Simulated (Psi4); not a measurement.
# CsCl (SMILES [Cl][Cs]): CCSD(T)/def2-SV(P) (core potential, sweep point 1), part 2 of 2

Psi4 1.11. The steps go on from the part before.

## Step 3: The doublet cation, same level

The input, job.py:

```python
import psi4

psi4.set_memory('1600 MB')
psi4.set_num_threads(1)
psi4.core.set_output_file('output.dat', False)

geom = psi4.geometry("""
1 2
Cl     0.000000     0.000000     0.000000
Cs     0.000000     0.000000     2.906272
symmetry c1
""")

options = {'reference': 'uhf', 'puream': True, 'scf_type': 'pk', 'num_frozen_docc': 5, 'maxiter': 150}
psi4.set_options(options)

e_tot, wfn = psi4.energy("ccsd(t)/def2-SV(P)", molecule=geom, return_wfn=True)
print(f'total energy {e_tot:.8f} hartree = {e_tot * 27.211386:.5f} eV')
for k, v in sorted(psi4.core.scalar_variables().items()):
    print(f'{k:45s} {v:18.10f}')
```

Launch:

```bash
python job.py
```

output.dat:

```text
=> Loading Basis Set <=

    Name: DEF2-SV(P)
    Role: ORBITAL
    Keyword: BASIS

    !!!  WARNING: ECP capability is in beta. Please check occupations closely.  !!!

         ---------------------------------------------------------
                                   SCF
                              UHF Reference
                        1 Threads,   1525 MiB Core
         ---------------------------------------------------------

  ==> Geometry <==

    Molecular point group: c1
    Full point group: C_inf_v

    Geometry (in Angstrom), charge = 1, multiplicity = 2:

       Center              X                  Y                   Z               Mass
    ------------   -----------------  -----------------  -----------------  -----------------
         CL           0.000000000000     0.000000000000    -2.300884548728    34.968852682000
         CS           0.000000000000     0.000000000000     0.605387451272   132.905451961000

  Running in c1 symmetry.

  Rotational constants: A = ************  B =      0.07209  C =      0.07209 [cm^-1]
  Rotational constants: A = ************  B =   2161.24863  C =   2161.24863 [MHz]
  Nuclear repulsion =   27.858408721726676

  Charge       = 1
  Multiplicity = 2
  Electrons    = 25
  Nalpha       = 13
  Nbeta        = 12

  ==> Algorithm <==

  SCF Algorithm Type is PK.
  DIIS enabled.
  MOM disabled.
  Fractional occupation disabled.
  Guess Type is SAD.
  Energy threshold   = 1.00e-08
  Density threshold  = 1.00e-08
  Integral threshold = 1.00e-12

  ==> Primary Basis <==

  Basis Set: DEF2-SV(P)
    Blend: DEF2-SV(P)
    Number of shells: 18
    Number of basis functions: 42
    Number of Cartesian functions: 45
    Spherical Harmonics?: true
    Max angular momentum: 2

  Core potential: DEF2-SV(P)
    Number of shells: 4
    Number of ECP primitives: 10
    Number of ECP core electrons: 46
    Max angular momentum: 3

  ==> Integral Setup <==

  Using in-core PK algorithm.
   Calculation information:
      Number of atoms:                   2
      Number of AO shells:              18
      Number of primitives:             33
      Number of atomic orbitals:        45
      Number of basis functions:        42

      Integral cutoff                 1.00e-12
      Number of threads:                 1

  Performing in-core PK
  Using 816312 doubles for integral storage.
  We computed 14194 shell quartets total.
  Whereas there are 14706 unique shell quartets.

  ==> DiskJK: Disk-Based J/K Matrices <==

    J tasked:                  Yes
    K tasked:                  Yes
    wK tasked:                  No
    Memory [MiB]:             1144
    Schwarz Cutoff:          1E-12

  Minimum eigenvalue in the overlap matrix is 3.0129627772E-02.
  Reciprocal condition number of the overlap matrix is 9.6201295964E-03.
    Using symmetric orthogonalization.

  ==> Pre-Iterations <==

  SCF Guess: Superposition of Atomic Densities via on-the-fly atomic UHF (no occupation information).

   -------------------------
    Irrep   Nso     Nmo
   -------------------------
     A         42      42
   -------------------------
    Total      42      42
   -------------------------

  ==> Iterations <==

                        Total Energy        Delta E     RMS |[F,P]|

   @UHF iter SAD:  -478.46479637942451   -4.78465e+02   0.00000e+00
   @UHF iter   1:  -479.00409473297077   -5.39298e-01   3.24479e-03 DIIS/ADIIS
   @UHF iter   2:  -479.02619164408850   -2.20969e-02   1.04695e-03 DIIS/ADIIS
   @UHF iter   3:  -479.02909422909192   -2.90259e-03   1.94828e-04 DIIS/ADIIS
   @UHF iter   4:  -479.02919529059199   -1.01062e-04   5.14425e-05 DIIS
   @UHF iter   5:  -479.02920141451574   -6.12392e-06   1.84254e-05 DIIS
   @UHF iter   6:  -479.02920244117803   -1.02666e-06   6.69779e-06 DIIS
   @UHF iter   7:  -479.02920259256575   -1.51388e-07   2.01396e-06 DIIS
   @UHF iter   8:  -479.02920260599808   -1.34323e-08   3.26850e-07 DIIS
   @UHF iter   9:  -479.02920260628775   -2.89674e-10   6.37802e-08 DIIS
   @UHF iter  10:  -479.02920260629656   -8.81073e-12   1.31522e-08 DIIS
   @UHF iter  11:  -479.02920260629656    0.00000e+00   3.39981e-09 DIIS
  Energy and wave function converged.

  ==> Post-Iterations <==

   @Spin Contamination Metric:   6.040030668E-03
   @S^2 Expected:                7.500000000E-01
   @S^2 Observed:                7.560400307E-01
   @S   Expected:                5.000000000E-01
   @S   Observed:                5.000000000E-01

    Orbital Energies [Eh]
    ---------------------

    Alpha Occupied:

       1A   -105.021718     2A    -10.782905     3A     -8.275812
       4A     -8.250199     5A     -8.250199     6A     -1.503389
       7A     -1.310664     8A     -0.888601     9A     -0.862284
      10A     -0.862284    11A     -0.731091    12A     -0.674281
      13A     -0.674281

    Alpha Virtual:

      14A     -0.119816    15A     -0.079938    16A     -0.079938
      17A     -0.075815    18A     -0.052337    19A     -0.052337
      20A     -0.044088    21A     -0.038422    22A     -0.038422
      23A     -0.018865    24A      0.080280    25A      0.080280
      26A      0.091708    27A      0.091708    28A      0.102836
      29A      0.218841    30A      0.218841    31A      0.286665
      32A      0.460558    33A      0.634639    34A      0.793190
      35A      0.793190    36A      0.795807    37A      0.834029
      38A      0.834029    39A      0.980402    40A      0.980402
      41A      1.145246    42A     19.859682

    Beta Occupied:

       1A   -105.010583     2A    -10.771709     3A     -8.244397
       4A     -8.244397     5A     -8.228160     6A     -1.498891
       7A     -1.191668     8A     -0.861812     9A     -0.860819
      10A     -0.860819    11A     -0.650357    12A     -0.650357

    Beta Virtual:

      13A     -0.216028    14A     -0.118100    15A     -0.079840
      16A     -0.079840    17A     -0.074112    18A     -0.052343
      19A     -0.052343    20A     -0.042049    21A     -0.037192
      22A     -0.037192    23A     -0.016210    24A      0.082840
      25A      0.082840    26A      0.091787    27A      0.091787
      28A      0.116765    29A      0.220402    30A      0.220402
      31A      0.302767    32A      0.471755    33A      0.673655
      34A      0.843156    35A      0.843156    36A      0.884848
      37A      0.884848    38A      0.908774    39A      0.993292
      40A      0.993292    41A      1.220541    42A     19.859928

    Final Occupation by Irrep:
              A
    DOCC [    12 ]
    SOCC [     1 ]
    NA   [    13 ]
    NB   [    12 ]

  @UHF Final Energy:  -479.02920260629656

   => Energetics <=

    Nuclear Repulsion Energy =             27.8584087217266756
    One-Electron Energy =                -718.6135457514894824
    Two-Electron Energy =                 211.7259344234662990
    Total Energy =                       -479.0292026062965647

  UHF NO Occupations:
  HONO-2 :   11  A 1.9998703
  HONO-1 :   12  A 1.9972174
  HONO-0 :   13  A 1.0000000
  LUNO+0 :   14  A 0.0027826
  LUNO+1 :   15  A 0.0001297
  LUNO+2 :   16  A 0.0000540
  LUNO+3 :   17  A 0.0000540

Computation Completed

Properties will be evaluated at   0.000000,   0.000000,   0.000000 [a0]

Properties computed using the SCF density matrix

 Multipole Moments:

 ------------------------------------------------------------------------------------
     Multipole            Electronic (a.u.)      Nuclear  (a.u.)        Total (a.u.)
 ------------------------------------------------------------------------------------

 L = 1.  Multiply by 2.5417464519 to convert [e a0] to [Debye]
 Dipole X            :         -0.0000000            0.0000000           -0.0000000
 Dipole Y            :         -0.0000000            0.0000000           -0.0000000
 Dipole Z            :         64.5070286          -63.6205596            0.8864690
 Magnitude           :                                                    0.8864690

 ------------------------------------------------------------------------------------

	total time  =          1 seconds =       0.02 minutes
 MINTS: Wrapper to libmints.

   Calculation information:
      Number of threads:                 1
      Number of atoms:                   2
      Number of AO shells:              18
      Number of SO shells:              18
      Number of primitives:             33
      Number of atomic orbitals:        45
      Number of basis functions:        42

      Number of irreps:                  1
      Integral cutoff                 1.00e-12
      Number of functions per irrep: [  42 ]

 OEINTS: Overlap, kinetic, potential, dipole, and quadrupole integrals
         stored in file 35.

      Computing two-electron integrals...done
      Computed 91351 non-zero two-electron integrals.
        Stored in file 33.

	Wfn Parameters:
	--------------------
	Wavefunction         = CCSD_T
	Number of irreps     = 1
	Number of MOs        = 42
	Number of active MOs = 37
	AO-Basis             = NONE
	Semicanonical        = false
	Reference            = UHF
	Print Level          = 1

	IRREP	# MOs	# FZDC	# DOCC	# SOCC	# VIRT	# FZVR
	-----	-----	------	------	------	------	------
	 A	   42	    5	    7	    1	    29	    0
	Transforming integrals...
	IWL integrals will be deleted.
	(OO|OO)...
	Presorting SO-basis two-electron integrals.
	Sorting File: SO Ints (nn|nn) nbuckets = 1
	Constructing frozen core operators
	Starting AA/AB first half-transformation.
	Sorting AA/AB half-transformed integrals.
	Starting BB first half-transformation.
	Sorting BB half-transformed integrals.
	First half integral transformation complete.
	Starting AA second half-transformation.
	Starting AB second half-transformation.
	Starting BB second half-transformation.
	Two-electron integral transformation complete.
	(OO|OV)...
	Starting AA second half-transformation.
	Starting AB second half-transformation.
	Starting BB second half-transformation.
	Two-electron integral transformation complete.
	(OO|VV)...
	Starting AA second half-transformation.
	Starting AB second half-transformation.
	Starting BB second half-transformation.
	Two-electron integral transformation complete.
	(OV|OO)...
	Starting AA/AB first half-transformation.
	Sorting AA/AB half-transformed integrals.
	Starting BB first half-transformation.
	Sorting BB half-transformed integrals.
	First half integral transformation complete.
	Starting AA second half-transformation.
	Starting AB second half-transformation.
	Starting BB second half-transformation.
	Two-electron integral transformation complete.
	(OV|OV)...
	Starting AA second half-transformation.
	Starting AB second half-transformation.
	Starting BB second half-transformation.
	Two-electron integral transformation complete.
	(OV|VV)...
	Starting AA second half-transformation.
	Starting AB second half-transformation.
	Starting BB second half-transformation.
	Two-electron integral transformation complete.
	(VV|OO)...
	Starting AA/AB first half-transformation.
	Sorting AA/AB half-transformed integrals.
	Starting BB first half-transformation.
	Sorting BB half-transformed integrals.
	First half integral transformation complete.
	Starting AA second half-transformation.
	Starting AB second half-transformation.
	Starting BB second half-transformation.
	Two-electron integral transformation complete.
	(VV|OV)...
	Starting AA second half-transformation.
	Starting AB second half-transformation.
	Starting BB second half-transformation.
	Two-electron integral transformation complete.
	(VV|VV)...
	Starting AA second half-transformation.
	Starting AB second half-transformation.
	Starting BB second half-transformation.
	Two-electron integral transformation complete.
	Frozen core energy     =   -461.00203644557126

	Size of irrep 0 of <AB|CD> integrals:      0.165 (MW) /      1.319 (MB)
	Total:                                     0.165 (MW) /      1.319 (MB)

	Size of irrep 0 of <ab|cd> integrals:      0.189 (MW) /      1.514 (MB)
	Total:                                     0.189 (MW) /      1.514 (MB)

	Size of irrep 0 of <Ab|Cd> integrals:      0.757 (MW) /      6.055 (MB)
	Total:                                     0.757 (MW) /      6.055 (MB)

	Size of irrep 0 of <IA|BC> integrals:      0.195 (MW) /      1.561 (MB)
	Total:                                     0.195 (MW) /      1.561 (MB)

	Size of irrep 0 of <ia|bc> integrals:      0.189 (MW) /      1.512 (MB)
	Total:                                     0.189 (MW) /      1.512 (MB)

	Size of irrep 0 of <Ia|Bc> integrals:      0.209 (MW) /      1.670 (MB)
	Total:                                     0.209 (MW) /      1.670 (MB)

	Size of irrep 0 of <iA|bC> integrals:      0.177 (MW) /      1.413 (MB)
	Total:                                     0.177 (MW) /      1.413 (MB)

	Size of irrep 0 of tIjAb amplitudes:       0.049 (MW) /      0.390 (MB)
	Total:                                     0.049 (MW) /      0.390 (MB)

	Nuclear Rep. energy          =     27.85840872172668
	SCF energy                   =   -479.02920260629656
	One-electron energy          =    -77.68955230240010
	Two-electron (AA) energy     =      7.71515561856024
	Two-electron (BB) energy     =      5.63259013618022
	Two-electron (AB) energy     =     18.45623166520779
	Two-electron energy          =     31.80397741994825
	Reference energy             =   -479.02920260629639

	total time  =          0 seconds =       0.00 minutes
            **************************
            *                        *
            *        CCENERGY        *
            *                        *
            **************************

    Nuclear Rep. energy (wfn)     =   27.858408721726676
    SCF energy          (wfn)     = -479.029202606296565
    Reference energy    (file100) = -479.029202606296394

    Input parameters:
    -----------------
    Wave function   =     CCSD_T
    Reference wfn   =     UHF
    Brueckner       =     No
    Memory (Mbytes) =     1600.0
    Maxiter         =    150
    R_Convergence   =     1.0e-07
    E_Convergence   =     1.0e-06
    Restart         =     Yes
    DIIS            =     Yes
    AO Basis        =     NONE
    ABCD            =     NEW
    Cache Level     =     2
    Cache Type      =     LRU
    Print Level     =     1
    Num. of threads =     1
    # Amps to Print =     10
    Print MP2 Amps? =     No
    Analyze T2 Amps =     No
    Print Pair Ener =     No
    Local CC        =     No
    SCS-MP2         =     False
    SCSN-MP2        =     False
    SCS-CCSD        =     False

MP2 correlation energy -0.1443840685565558
                Solving CC Amplitude Equations
                ------------------------------
  Iter             Energy              RMS        T1Diag      D1Diag    New D1Diag    D2Diag
  ----     ---------------------    ---------   ----------  ----------  ----------   --------
     0        -0.144384068556556    0.000e+00    0.000000    0.000000    0.000000    0.000000
     1        -0.160398880701941    4.267e-02    0.007339    0.000000    0.000000    0.000000
     2        -0.164783658219737    1.270e-02    0.009931    0.000000    0.000000    0.000000
     3        -0.165074534816279    3.303e-03    0.010581    0.000000    0.000000    0.000000
     4        -0.165070153767632    1.125e-03    0.010721    0.000000    0.000000    0.000000
     5        -0.165074386631590    4.848e-04    0.010800    0.000000    0.000000    0.000000
     6        -0.165072471492650    1.111e-04    0.010816    0.000000    0.000000    0.000000
     7        -0.165071185709458    3.666e-05    0.010818    0.000000    0.000000    0.000000
     8        -0.165071178279019    1.184e-05    0.010819    0.000000    0.000000    0.000000
     9        -0.165071234269628    4.372e-06    0.010819    0.000000    0.000000    0.000000
    10        -0.165071246349463    1.737e-06    0.010819    0.000000    0.000000    0.000000
    11        -0.165071256614086    6.029e-07    0.010819    0.000000    0.000000    0.000000
    12        -0.165071256642149    1.859e-07    0.010819    0.000000    0.000000    0.000000
    13        -0.165071259355260    5.610e-08    0.010819    0.000000    0.000000    0.000000

    Iterations converged.

    Largest TIA Amplitudes:
              2  17         0.0095325400
              3  16        -0.0092044382
              4  15         0.0092044382
              3  15        -0.0056118017
              4  16        -0.0056118017
              6  25         0.0053225201
              7  26         0.0053225201
              3   2        -0.0046498215
              4   1        -0.0046498215
              5  14         0.0043282136

    Largest Tia Amplitudes:
              2   0         0.0197919218
              1  25        -0.0138523517
              3  17        -0.0075900176
              4  16        -0.0075900176
              3  16         0.0075506062
              4  17        -0.0075506062
              2  15        -0.0074950309
              2  18         0.0068314564
              1  20         0.0067218130
              2   4         0.0060903736

    Largest TIJAB Amplitudes:
      7   6  24  23        -0.0347254980
      6   5  22  20         0.0188129434
      7   5  22  21        -0.0188129434
      4   3  13  12        -0.0171069246
      6   5  23  20         0.0158185314
      6   5  24  21        -0.0158185314
      7   5  23  21         0.0158185314
      7   5  24  20         0.0158185314
      7   6  26  25        -0.0154766492
      7   6  21  20         0.0140648045

    Largest Tijab Amplitudes:
      6   5  22  21         0.0331619374
      4   3  14  13        -0.0171731884
      6   5  24  23        -0.0163126394
      6   5  27  26         0.0149920004
      5   1  24   0         0.0149466962
      6   1  23   0        -0.0149466962
      3   2  15  11        -0.0126256143
      4   2  15  12        -0.0126256143
      4   3  13   5         0.0096992704
      4   3  14   6        -0.0096992704

    Largest TIjAb Amplitudes:
      5   1  22   0         0.0363668112
      6   5  23  22        -0.0347500869
      6   5  24  21        -0.0347500869
      7   6  23  22        -0.0347500869
      7   6  24  21        -0.0347500869
      6   1  20   0         0.0342540836
      7   1  21   0        -0.0342540836
      6   5  20  24        -0.0281546258
      7   6  21  23        -0.0281546258
      6   5  25  26        -0.0279225790

    SCF energy       (wfn)                    = -479.029202606296565
    Reference energy (file100)                = -479.029202606296394

    Opposite-spin MP2 correlation energy      =   -0.107174761846986
    Same-spin MP2 correlation energy          =   -0.037209306709569
    Singles MP2 correlation energy            =   -0.000000000000000
    MP2 correlation energy                    =   -0.144384068556556
      * MP2 total energy                      = -479.173586674852970

    Opposite-spin CCSD correlation energy     =   -0.126924566337469
    Same-spin CCSD correlation energy         =   -0.038146693017791
    Singles CCSD correlation energy           =   -0.000000000000000
    CCSD correlation energy                   =   -0.165071259355260
      * CCSD total energy                     = -479.194273865651667

            **************************
            *                        *
            *        CCTRIPLES       *
            *                        *
            **************************

    Wave function   =    CCSD_T
    Reference wfn   =      UHF

    Nuclear Rep. energy (wfn)                =   27.858408721726676
    SCF energy          (wfn)                = -479.029202606296565
    Reference energy    (file100)            = -479.029202606296394
    CCSD energy         (file100)            =   -0.165071259355260
    Total CCSD energy   (file100)            = -479.194273865651667

    Number of ijk index combinations:
    Spin Case AAA:                                  56
    Spin Case BBB:                                  35
    Spin Case AAB:                                 196
    Spin Case ABB:                                 168
    AAA (T) energy                             =   -0.000051467340050
    BBB (T) energy                             =   -0.000035812939540
    AAB (T) energy                             =   -0.001092836611416
    ABB (T) energy                             =   -0.000872900397145
    (T) energy                                   =   -0.002053017288151
      * CCSD(T) total energy                     = -479.196326882939786
```

Wall time 5.4 s (1 thread of Intel Xeon Platinum 8488C (Sapphire Rapids), shared host); peak memory 0.22 GiB.

## Step 4: Outcome

What follows sums up all 2 parts.

At CCSD(T)/def2-SV(P) (core potential, sweep point 1), 5 core orbitals frozen:

| quantity | value |
| --- | --- |
| singlet CsCl: total energy | -479.48226 Eh |
| singlet CsCl: HOMO energy (Hartree–Fock orbitals) | -8.67 eV |
| singlet CsCl: LUMO energy (Hartree–Fock orbitals) | -0.15 eV |
| singlet CsCl: HOMO–LUMO gap (Hartree–Fock orbitals) | 8.51 eV |
| singlet CsCl: correlation energy (5 core orbitals frozen) | -190.3 mEh |
| singlet CsCl: (T) correction | -3.02 mEh |
| singlet CsCl: T1 diagnostic | 0.010 |
| doublet cation: total energy | -479.19633 Eh |
| doublet cation: HOMO energy (Hartree–Fock orbitals) (highest over α and β) | -17.70 eV |
| doublet cation: LUMO energy (Hartree–Fock orbitals) (lowest over α and β) | -5.88 eV |
| doublet cation: correlation energy (5 core orbitals frozen) | -167.1 mEh |
| doublet cation: (T) correction | -2.05 mEh |
| doublet cation: ⟨S²⟩ of the reference determinant | 0.756 |
| doublet cation: T1 diagnostic | 0.011 |
| vertical ionisation energy (to the doublet cation) | 7.781 eV |

**Reading.** Removing an electron at fixed nuclei costs 7.78 eV (751 kJ/mol). The triples (singlet CsCl) make up 1.6 % of the correlation energy. The triples (doublet cation) make up 1.2 % of the correlation energy.
